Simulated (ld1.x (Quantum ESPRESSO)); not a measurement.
**An ultrasoft potential for Pm, from input to tests**

Aim: build the potential from the settings below, then test how well it stands in for the atom: other configurations, scattering, ghost states and the plane-wave cutoff that it needs.

The numbers are computed with ld1.x (Quantum ESPRESSO) 7.5 (PBE, scalar-relativistic, spin-unpolarised reference atom).

### 1 The design

The settings as typed:

```
element                 : promethium (Pm, Z = 61)
type                    : ultrasoft
frozen core             : [Kr] 4d10
valence charge          : 15
reference configuration : 4f5 5s2 5p6 5d0 6s2 6p0
partial waves           : 5s (bound): rcut 1.85, rcutus 2.10 bohr; 6s (bound): rcut 1.85, rcutus 2.10 bohr; 5p (bound): rcut 2.25, rcutus 2.40 bohr; 6p (bound, empty): rcut 2.25, rcutus 2.40 bohr; 5d (bound, empty): rcut 2.55, rcutus 3.10 bohr; 5d channel at 0.3 Ry: rcut 2.55, rcutus 3.10 bohr; 4f (bound): rcut 1.25, rcutus 1.65 bohr; 4f channel at 0.15 Ry: rcut 1.25, rcutus 1.65 bohr
local potential         : all-electron potential smoothed inside 1.75 bohr (lloc = -1)
core correction         : a·sin(br)/r model core inside 0.75 bohr
augmentation charge     : PSQ, inside the norm-conserving radii
```

The outer shells as boxes (Hund's rule for the drawing; the calculation is spin-unpolarised):

```
[Kr] core
4d [↑↓][↑↓][↑↓][↑↓][↑↓]
4f [↑ ][↑ ][↑ ][↑ ][↑ ][  ][  ]
5s [↑↓]
5p [↑↓][↑↓][↑↓]
5d [  ][  ][  ][  ][  ]
6s [↑↓]
6p [  ][  ][  ]
```

The nodes and maxima of the atom's own shells, from an earlier all-electron run, set the scale for the radii.

All-electron outer shells of the reference configuration (PBE, scalar-relativistic, ld1.x):

```csv
shell,level (eV),outermost node (bohr),outermost maximum (bohr)
4p,-236.70,0.31,0.58
4d,-122.76,0.29,0.60
5s,-41.87,0.70,1.29
5p,-22.67,0.75,1.46
6s,-3.54,1.74,3.72
4f,-2.15,–,0.64
5d,-1.80,0.86,2.20
6p,-1.22,2.10,5.02
```

### 2 The generation run

The input, Pm.in:

```
 &input
   title='Pm', zed=61., rel=1, dft='PBE', iswitch=3,
   config='[Xe] 4f5 5d0 6s2 6p0',
   nld=4, rlderiv=3.35, eminld=-5.0, emaxld=5.0, deld=0.02
 /
 &inputp
   pseudotype=3, tm=.true., lloc=-1, rcloc=1.75,
   nlcc=.true., rcore=0.75,
   which_augfun='PSQ', rmatch_augfun_nc=.true.,
   file_pseudopw='Pm.UPF', file_wfcaegen='ae.wfc', file_wfcncgen='nc.wfc', file_beta='beta', file_chi='chi', file_wfcusgen='us.wfc'
 /
8
5S  1  0   2.00   0.00  1.85  2.10  0.0
6S  2  0   2.00   0.00  1.85  2.10  0.0
5P  2  1   6.00   0.00  2.25  2.40  0.0
6P  3  1   0.00   0.00  2.25  2.40  0.0
5D  3  2   0.00   0.00  2.55  3.10  0.0
5D  3  2   0.00   0.30  2.55  3.10  0.0
4F  4  3   5.00   0.00  1.25  1.65  0.0
4F  4  3   0.00   0.15  1.25  1.65  0.0
 &test
   configts(1)='4f5 5s2 5p6 5d0 6s2 6p0'
 /
```

Started as:

```console
$ ld1.x < Pm.in > Pm.out
```

The output, Pm.out (without the banner and most projector matrices):

```text
     Program LD1 v.7.5
     --------------------------- All-electron run ----------------------------

     Pm
     scalar relativistic calculation

     atomic number is 61.00
     dft =PBE   lsd =0 sic =0 latt =0  beta=0.20 tr2=1.0E-14
     Exchange-correlation= PBE
                           (   1   4   3   4   0   0   0)
     mesh =1259 r(mesh) = 100.89962 a.u. xmin = -7.00 dx = 0.01250
     1 Ry =  13.60569312 eV, c = 137.03599908

     n l     nl                  e(Ry)          e(Ha)          e(eV)
     1 0     1S 1( 2.00)     -3309.2406     -1654.6203    -45024.5119
     2 0     2S 1( 2.00)      -538.0379      -269.0189     -7320.3782
     2 1     2P 1( 6.00)      -480.4554      -240.2277     -6536.9290
     3 0     3S 1( 2.00)      -117.3281       -58.6640     -1596.3299
     3 1     3P 1( 6.00)       -99.2502       -49.6251     -1350.3677
     4 0     4S 1( 2.00)       -23.3280       -11.6640      -317.3940
     4 1     4P 1( 6.00)       -17.3969        -8.6985      -236.6970
     3 2     3D 1(10.00)       -74.4846       -37.2423     -1013.4152
     5 0     5S 1( 2.00)        -3.0775        -1.5388       -41.8717
     5 1     5P 1( 6.00)        -1.6663        -0.8331       -22.6710
     4 2     4D 1(10.00)        -9.0225        -4.5113      -122.7576
     4 3     4F 1( 5.00)        -0.1582        -0.0791        -2.1523
     5 2     5D 1( 0.00)        -0.1325        -0.0662        -1.8027
     6 0     6S 1( 2.00)        -0.2603        -0.1302        -3.5419
     6 1     6P 1( 0.00)        -0.0897        -0.0448        -1.2198

     final scf error:  5.3E-15 reached in  32 iterations

     Etot =  -20041.139296 Ry,  -10020.569648 Ha, -272673.591103 eV

     Ekin =   21377.325812 Ry,   10688.662906 Ha,  290853.334783 eV
     Encl =  -48731.525912 Ry,  -24365.762956 Ha, -663026.186974 eV
     Eh   =    7770.315099 Ry,    3885.157549 Ha,  105720.522701 eV
     Exc  =    -457.254295 Ry,    -228.627147 Ha,   -6221.261614 eV

     normalization and overlap integrals

     s(1S/1S) =  1.000000  <r> =   0.0232  <r2> =    0.0007  r(max) =   0.0148
     s(2S/2S) =  1.000000  <r> =   0.0990  <r2> =    0.0116  r(max) =   0.0843
     s(2P/2P) =  1.000000  <r> =   0.0871  <r2> =    0.0093  r(max) =   0.0673
     s(3S/3S) =  1.000000  <r> =   0.2605  <r2> =    0.0775  r(max) =   0.2379
     s(3P/3P) =  1.000000  <r> =   0.2588  <r2> =    0.0776  r(max) =   0.2350
     s(4S/4S) =  1.000000  <r> =   0.5929  <r2> =    0.3966  r(max) =   0.5497
     s(4P/4P) =  1.000000  <r> =   0.6278  <r2> =    0.4481  r(max) =   0.5779
     s(3D/3D) =  1.000000  <r> =   0.2362  <r2> =    0.0657  r(max) =   0.1924
     s(5S/5S) =  1.000000  <r> =   1.4405  <r2> =    2.3351  r(max) =   1.2861
     s(5P/5P) =  1.000000  <r> =   1.6938  <r2> =    3.2647  r(max) =   1.4574
     s(4D/4D) =  1.000000  <r> =   0.6882  <r2> =    0.5498  r(max) =   0.6000
     s(4F/4F) =  1.000000  <r> =   1.0687  <r2> =    1.6306  r(max) =   0.6387
     s(5D/5D) =  1.000000  <r> =   3.3295  <r2> =   13.9176  r(max) =   2.2015
     s(6S/6S) =  1.000000  <r> =   4.3769  <r2> =   21.7639  r(max) =   3.7215
     s(6P/6P) =  1.000000  <r> =   6.1009  <r2> =   42.8032  r(max) =   5.0235

     ------------------------ End of All-electron run ------------------------

     --------------------- Generating US pseudopotential ---------------------

      Generating local potential from pseudized AE potential:
      Matching radius rcloc =   1.7500

      Local pseudo, rcloc= 1.758 Estimated cut-off energy=     8.08 Ry

      Computing core charge for nlcc:

       r > 0.75 : true rho core
       r < 0.75 : rho core = a sin(br)/r    a=  58.32  b=   3.35

      Integrated core pseudo-charge :  19.25
      Wfc-us  5S rcutus= 2.094  Estimated cut-off energy=    12.24 Ry
      Wfc-us  6S rcutus= 2.094  Estimated cut-off energy=    23.78 Ry
      Wfc-us  5P rcutus= 2.373  Estimated cut-off energy=    14.84 Ry
      Wfc-us  6P rcutus= 2.373  Estimated cut-off energy=    25.84 Ry
      Wfc-us  5D rcutus= 3.124  Estimated cut-off energy=    11.64 Ry
      Wfc-us  5D rcutus= 3.124  Estimated cut-off energy=    13.94 Ry
      Wfc-us  4F rcutus= 1.631  Estimated cut-off energy=    59.64 Ry
      Wfc-us  4F rcutus= 1.631  Estimated cut-off energy=    64.14 Ry

     Q pseudized with Bessel functions
     Expected ecutrho=     359.4033 due to l1=  3   l2=  3

     ------------------- End of pseudopotential generation -------------------

     [... the all-electron block is printed once more ...]


     Computing logarithmic derivative in   3.34644
     Computing logarithmic derivative in   3.34644
     Computing the partial wave expansion
     R is outside the sphere for l=    0 j= 0.00
     R is outside the sphere for l=    0 j= 0.00
     R is outside the sphere for l=    1 j= 0.00
     R is outside the sphere for l=    1 j= 0.00
     R is outside the sphere for l=    2 j= 0.00
     R is outside the sphere for l=    2 j= 0.00
     R is outside the sphere for l=    3 j= 0.00
     R is outside the sphere for l=    3 j= 0.00

     ---------------------- Testing the pseudopotential ----------------------

     Pm
     scalar relativistic calculation

     atomic number is 61.00   valence charge is 15.00
     dft =PBE   lsd =0 sic =0 latt =0  beta=0.20 tr2=1.0E-14
     mesh =1259 r(mesh) = 100.89962 xmin = -7.00 dx = 0.01250

     n l     nl             e AE (Ry)        e PS (Ry)    De AE-PS (Ry)
     4 3     4F   1( 5.00)       -0.15819       -0.15815       -0.00004
     1 0     5S   1( 2.00)       -3.07751       -3.07749       -0.00002
     2 1     5P   1( 6.00)       -1.66629       -1.66627       -0.00002
     3 2     5D   1( 0.00)       -0.13249       -0.13249       -0.00000
     2 0     6S   1( 2.00)       -0.26032       -0.26032       -0.00001
     3 1     6P   1( 0.00)       -0.08965       -0.08965       -0.00000

     eps = 5.5E-15  iter =  9

     Etot =  -20041.139296 Ry,  -10020.569648 Ha, -272673.591103 eV
     Etotps =  -192.053199 Ry,     -96.026600 Ha,   -2613.016890 eV

     Ekin =      40.123869 Ry,      20.061935 Ha,     545.913055 eV
     Encl =    -313.422161 Ry,    -156.711080 Ha,   -4264.325734 eV
     Ehrt =     123.224176 Ry,      61.612088 Ha,    1676.550320 eV
     Ecxc =     -78.212832 Ry,     -39.106416 Ha,   -1064.139791 eV
     (Ecc =     -54.301397 Ry,     -27.150699 Ha,    -738.808148 eV)
     Epseu=      36.233748 Ry,      18.116874 Ha,     492.985260 eV

     ---------------------- End of pseudopotential test ----------------------
```

It took 2.2 s on 1 thread of Neoverse-V2, shared host. (Generation and the later configuration tests together.)

Partial waves on a coarse radial grid (AE all-electron, PS pseudo):

```
r (bohr)    6p AE    6p PS    6s AE    6s PS
   0.155  -0.0597  -0.0126  -0.0797  -0.1274
   0.310   0.0135  -0.0478   0.0254  -0.2411
   0.465   0.1025  -0.0981   0.1513  -0.3294
   0.620   0.0669  -0.1534   0.0634  -0.3846
   0.775  -0.0217  -0.2028  -0.0877  -0.4036
   0.930  -0.1039  -0.2373  -0.1992  -0.3881
   1.085  -0.1572  -0.2513  -0.2449  -0.3432
   1.240  -0.1795  -0.2439  -0.2330  -0.2764
   1.395  -0.1757  -0.2174  -0.1807  -0.1954
   1.550  -0.1527  -0.1771  -0.1045  -0.1071
   1.705  -0.1167  -0.1288  -0.0176  -0.0169
   1.860  -0.0729  -0.0775   0.0710   0.0715
   2.015  -0.0253  -0.0263   0.1554   0.1554
   2.170   0.0235   0.0234   0.2323   0.2323
   2.325   0.0715   0.0715   0.3000   0.3000
   2.480   0.1176   0.1176   0.3580   0.3580
   2.635   0.1610   0.1610   0.4065   0.4065
   2.790   0.2014   0.2014   0.4461   0.4461
   2.945   0.2384   0.2384   0.4774   0.4774
   3.100   0.2722   0.2722   0.5015   0.5015
   3.255   0.3027   0.3027   0.5191   0.5191
   3.410   0.3301   0.3301   0.5311   0.5311
   3.565   0.3543   0.3543   0.5379   0.5379
   3.720   0.3755   0.3755   0.5404   0.5404
   3.875   0.3937   0.3937   0.5389   0.5389
   4.030   0.4090   0.4090   0.5340   0.5340
```

(Continued in part 2 of 2.)
